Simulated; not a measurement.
# CoP3: a trial structure relaxed, part 2 of 2

Aim: relax CoP3 from this start, Cu3Au (L1_2) type (Pm-3m, No. 221), and see where it ends.

DFT PBE, scalar-relativistic, plane waves, PAW. The steps go on from the part before.

### 4 A loose first relaxation (candidate A)


The input, input.yaml:

```yaml
crystal:
  lattice:
    - [3.7372561396, 0.0, 0.0]
    - [0.0, 3.7372561396, 0.0]
    - [0.0, 0.0, 3.7372561396]
  atoms:
    - { symbol: Co, position: [0.0, 0.0, 0.0] }
    - { symbol: P, position: [0.0, 0.5, 0.5] }
    - { symbol: P, position: [0.5, 0.0, 0.5] }
    - { symbol: P, position: [0.5, 0.5, 0.0] }
basis:
  ecutwfc: 420
kpoints:
  mp_grid: { grid: [6, 6, 6] }
hamiltonian:
  xc: pbe
scf:
  occupations: { method: gaussian, width: 0.1 }
  lower_state_search: "off"
output:
  forces: true
  stress: true
  eigenvalues: true
relax:
  adjacent_minimum: "off"
  f_tol: 0.04
  max_steps: 70
  cell: { stress_tol: 0.4 }
```

On the command line:

```
$ dft run input.yaml --threads 1 --pin off --max-ram 2560MiB --backend cpu --events-out ev --progress --plain --runs-dir out
```

The program printed (excerpt; [...] marks lines left out):

```text
Warning: RAYON_NUM_THREADS=1 ignored (pool sized by the plan → 1); use --threads N
[...]
Pseudopotentials: kind: paw
Pseudopotential: Co, paw, valence charge 17, recommended cutoff 420 eV (normal), Co.paw
Pseudopotential: P, paw, valence charge 5, recommended cutoff 420 eV (normal), P.paw
Functional definition: PBE
[...]
Crystal: 4 atoms, lattice volume = 52.199 Å³
Basis set: ecut = 420 eV, 1021 PW (Γ), exchange–correlation on 50×50×50 points (8 copies of the dense FFT grid, shifted against one another)
Bands: 20, of which v1, the nominal top of the filled ones, is band 16 counted from 1 (15 counted from 0)
Symmetry: 48 space group operations
Space group: Pm-3m (ITA 221), of the structure as read, at distance tolerance 3.7e-5 Å
k-points: 20 of 216
[...]
SCF iter   1: F=—  HF=-7390.889529 eV  |F-HF|=—  |Δ(HF+E_count)|=         —  Δρ=4.56e-2  dr2=1.01e0  ethr=1.77e-3  ⟨swp⟩=5.8  Hψ=1997  notcnv=0
[...]
--- Band table (eV; the first three rows and the last of 20) ---
  k-point 0: bands = ["-81.0313", "-44.3642", "-44.3642", "-44.3642", "-2.7794", "5.5825", "5.5825", "7.2804", "7.2804", "7.2804", "11.9282", "11.9282", "11.9282", "12.6065", "12.7135", "12.7135", "14.4825", "14.4825", "14.4825", "17.5136"]
[...]
--- Relaxed structure (2 steps of the walk, 2 accepted, 1 SCFs on fresh bases) ---
  F+E_penalty+E_count = -7390.82545885 eV   max|allowed force component| = 1.265e-30 eV/Å   (the final SCF, on the basis selected at the relaxed cell)
  cell:  # Å, volume = 52.5214 Å³
    - [3.744944792575124, -8.827178911774831e-35, 1.6049416203226965e-35]
    - [-8.827178911774831e-35, 3.744944792575124, -8.024708101613482e-36]
    - [1.6049416203226965e-35, -8.024708101613482e-36, 3.744944792575124]
  atoms:
    - { symbol: Co, position: [2.013017990805374e-37, -3.019526986208061e-37, 1.3420119938702495e-37] }
    - { symbol: P, position: [-6.710059969351223e-38, 0.5, 0.5] }
    - { symbol: P, position: [0.5, 1.0065089954026735e-37, 0.5] }
    - { symbol: P, position: [0.5, 0.5, -6.710059969351257e-38] }
```

Wall time 5.8 s (1 thread of Intel Xeon Platinum 8259CL at 2.50GHz (Skylake/Cascade Lake), shared host); peak memory 0.38 GiB.

The steps of the relaxation:

| step | E - E(step 1) (eV/cell) | largest force component (eV/Å) | pressure (GPa) | volume (Å³) |
| --- | --- | --- | --- | --- |
| 1 | 0.0000 | 0.0000 | 1.13 | 52.20 |
| 2 | -0.0014 | 0.0000 | 0.39 | 52.52 |
| 3 | -0.0015 | 0.0000 | 0.39 | 52.52 |

Step 1 is the start. Step 3 repeats the geometry before it on a plane-wave basis chosen anew for that cell, so its energy need not be comparable with the rows above.

|  | before | after | change |
| --- | --- | --- | --- |
| a (Å) | 3.737 | 3.745 | +0.2 % |
| b (Å) | 3.737 | 3.745 | +0.2 % |
| c (Å) | 3.737 | 3.745 | +0.2 % |
| volume (Å³/atom) | 13.05 | 13.13 | +0.6 % |
| shortest distance (Å) | 2.643 | 2.648 | +0.2 % |
| space group (0.01 Å) | Pm-3m | Pm-3m | same |

The run keeps the 48 symmetry operations of the start, so it could not have lowered the symmetry.

### 5 The relaxation (candidate A)

The input, input.yaml:

```yaml
crystal:
  lattice:
    - [3.7449447926, 0.0, 0.0]
    - [0.0, 3.7449447926, 0.0]
    - [0.0, 0.0, 3.7449447926]
  atoms:
    - { symbol: Co, position: [0.0, 0.0, 0.0] }
    - { symbol: P, position: [0.0, 0.5, 0.5] }
    - { symbol: P, position: [0.5, 0.0, 0.5] }
    - { symbol: P, position: [0.5, 0.5, 0.0] }
basis:
  ecutwfc: 420
kpoints:
  mp_grid: { grid: [12, 12, 12] }
hamiltonian:
  xc: pbe
scf:
  occupations: { method: gaussian, width: 0.1 }
output:
  forces: true
  stress: true
  eigenvalues: true
relax:
  adjacent_minimum: "off"
  f_tol: 0.01
  max_steps: 80
  cell: { stress_tol: 0.05 }
```

On the command line:

```
$ dft run input.yaml --threads 1 --pin off --max-ram 2560MiB --backend cpu --events-out ev --progress --plain --runs-dir out
```

The program printed (excerpt; [...] marks lines left out):

```text
Warning: RAYON_NUM_THREADS=1 ignored (pool sized by the plan → 1); use --threads N
[...]
Pseudopotentials: kind: paw
Pseudopotential: Co, paw, valence charge 17, recommended cutoff 420 eV (normal), Co.paw
Pseudopotential: P, paw, valence charge 5, recommended cutoff 420 eV (normal), P.paw
Functional definition: PBE
[...]
Crystal: 4 atoms, lattice volume = 52.521 Å³
Basis set: ecut = 420 eV, 1021 PW (Γ), exchange–correlation on 54×54×54 points (8 copies of the dense FFT grid, shifted against one another)
Bands: 20, of which v1, the nominal top of the filled ones, is band 16 counted from 1 (15 counted from 0)
Symmetry: 48 space group operations
Space group: Pm-3m (ITA 221), of the structure as read, at distance tolerance 3.7e-5 Å
k-points: 84 of 1728
[...]
SCF iter   1: F=—  HF=-7390.937718 eV  |F-HF|=—  |Δ(HF+E_count)|=         —  Δρ=4.86e-2  dr2=1.15e0  ethr=1.77e-3  ⟨swp⟩=5.8  Hψ=8413  notcnv=0
[...]
--- Band table (eV; the first three rows and the last of 84) ---
  k-point 0: bands = ["-80.8911", "-44.2246", "-44.2246", "-44.2246", "-2.7249", "5.7037", "5.7037", "7.3682", "7.3682", "7.3682", "12.0511", "12.0511", "12.0511", "12.7203", "12.8617", "12.8617", "14.6181", "14.6181", "14.6181", "17.6835"]
[...]
--- Relaxed structure (3 steps of the walk, 3 accepted, 1 SCFs on fresh bases) ---
  F+E_penalty+E_count = -7390.86848068 eV   max|allowed force component| = 5.629e-31 eV/Å   (the final SCF, on the basis selected at the relaxed cell)
  cell:  # Å, volume = 52.1163 Å³
    - [3.7352928357000996, 1.2839532962581572e-34, -6.419766481290786e-35]
    - [1.2839532962581572e-34, 3.7352928357000996, 2.407412430484045e-35]
    - [-6.419766481290786e-35, 2.407412430484045e-35, 3.7352928357000996]
  atoms:
    - { symbol: Co, position: [2.8459205777404196e-37, 1.8833297940547036e-38, -2.2533867863702972e-48] }
    - { symbol: P, position: [-2.511106392003823e-37, 0.5, 0.5] }
    - { symbol: P, position: [0.5, 2.720365258016954e-38, 0.5] }
    - { symbol: P, position: [0.5, 0.5, 6.7019575105561806e-49] }
```

Run time: 22 s. Hardware: 1 thread of Intel Xeon Platinum 8259CL at 2.50GHz (Skylake/Cascade Lake), shared host; peak memory 0.44 GiB.

Relaxation path:

| step | energy from step 1 (eV/cell) | largest force component (eV/Å) | pressure (GPa) | volume (Å³) |
| --- | --- | --- | --- | --- |
| 1 | 0.0000 | 0.0000 | -0.87 | 52.52 |
| 2 | -0.0010 | 0.0000 | -0.32 | 52.26 |
| 3 | -0.0012 | 0.0000 | 0.00 | 52.12 |
| 4 | -0.0011 | 0.0000 | 0.00 | 52.12 |

Step 1 is the start. Step 4 repeats the geometry before it on a plane-wave basis chosen anew for that cell, so its energy need not be comparable with the rows above.

|  | before | after | change |
| --- | --- | --- | --- |
| a (Å) | 3.745 | 3.735 | -0.3 % |
| b (Å) | 3.745 | 3.735 | -0.3 % |
| c (Å) | 3.745 | 3.735 | -0.3 % |
| volume (Å³/atom) | 13.13 | 13.03 | -0.8 % |
| shortest distance (Å) | 2.648 | 2.641 | -0.3 % |
| space group (0.01 Å) | Pm-3m | Pm-3m | same |

The run keeps the 48 symmetry operations of the start, so it could not have lowered the symmetry.

### 6 Ranking

This closing draws on all 2 parts.

Formation energies count from the elements, computed with the same settings in runs not shown here.

Rows marked E are candidates relaxed earlier by the same steps.

| candidate | start | space group at the end | atoms | volume (Å³/atom) | energy above the lowest (meV/atom) | gap on the mesh (eV) | formation energy (eV/atom) |
| --- | --- | --- | --- | --- | --- | --- | --- |
| E1 | Na3As type (P6_3/mmc, No. 194) | P6_3/mmc | 8 | 18.94 | 0.0 | 0.00 | +0.215 |
| A | Cu3Au (L1_2) type (Pm-3m, No. 221) | Pm-3m | 4 | 13.03 | 362.7 | 0.00 | +0.578 |

What this shows: E1 (P6_3/mmc) is lowest, 363 meV/atom under A. The ranking holds among these candidates alone. The lowest formation energy here, +0.22 eV/atom, is positive, so the elements lie lower than the structures tried; another structure of the compound can lie lower. A spin-polarised run here lost its starting moments, which speaks against magnetism, though one start doesn't rule it out.
